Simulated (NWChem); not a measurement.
System: C$_{3}$H$_{6}$Si; SMILES CC#C[SiH3]

```xyz
10

C      2.6518    -0.1423    -0.3443
C      1.2073    -0.0648    -0.1568
C      0.0020    -0.0010    -0.0019
Si    -1.7991     0.0964     0.2334
H      3.1524     0.7407     0.0713
H      2.9087    -0.2030    -1.4087
H      3.0677    -1.0275     0.1518
H     -2.4982    -0.8187    -0.7076
H     -2.2802     1.4818    -0.0129
H     -2.1614    -0.2900     1.6229
```
Atoms are numbered in this order, from 1.

Program: NWChem. Pople sets run with spherical d functions. Coordinates come from a B3LYP/6-31G* (spherical d) optimisation. Level: B3LYP/6-31G* with SMD (1 M gas to 1 M solution), gas-phase geometry. Reactions with the solvent are ignored.

Estimate the computed values for solvent water. Quantities: solvation free energy (kcal/mol); cavity-dispersion-structure term (kcal/mol); dipole in solution (D).


```
Item                                         Result
-------------------------------------------  ------
solvation free energy (kcal/mol)                1.4
cavity-dispersion-structure term (kcal/mol)     4.3
dipole in solution (D)                         2.16
```
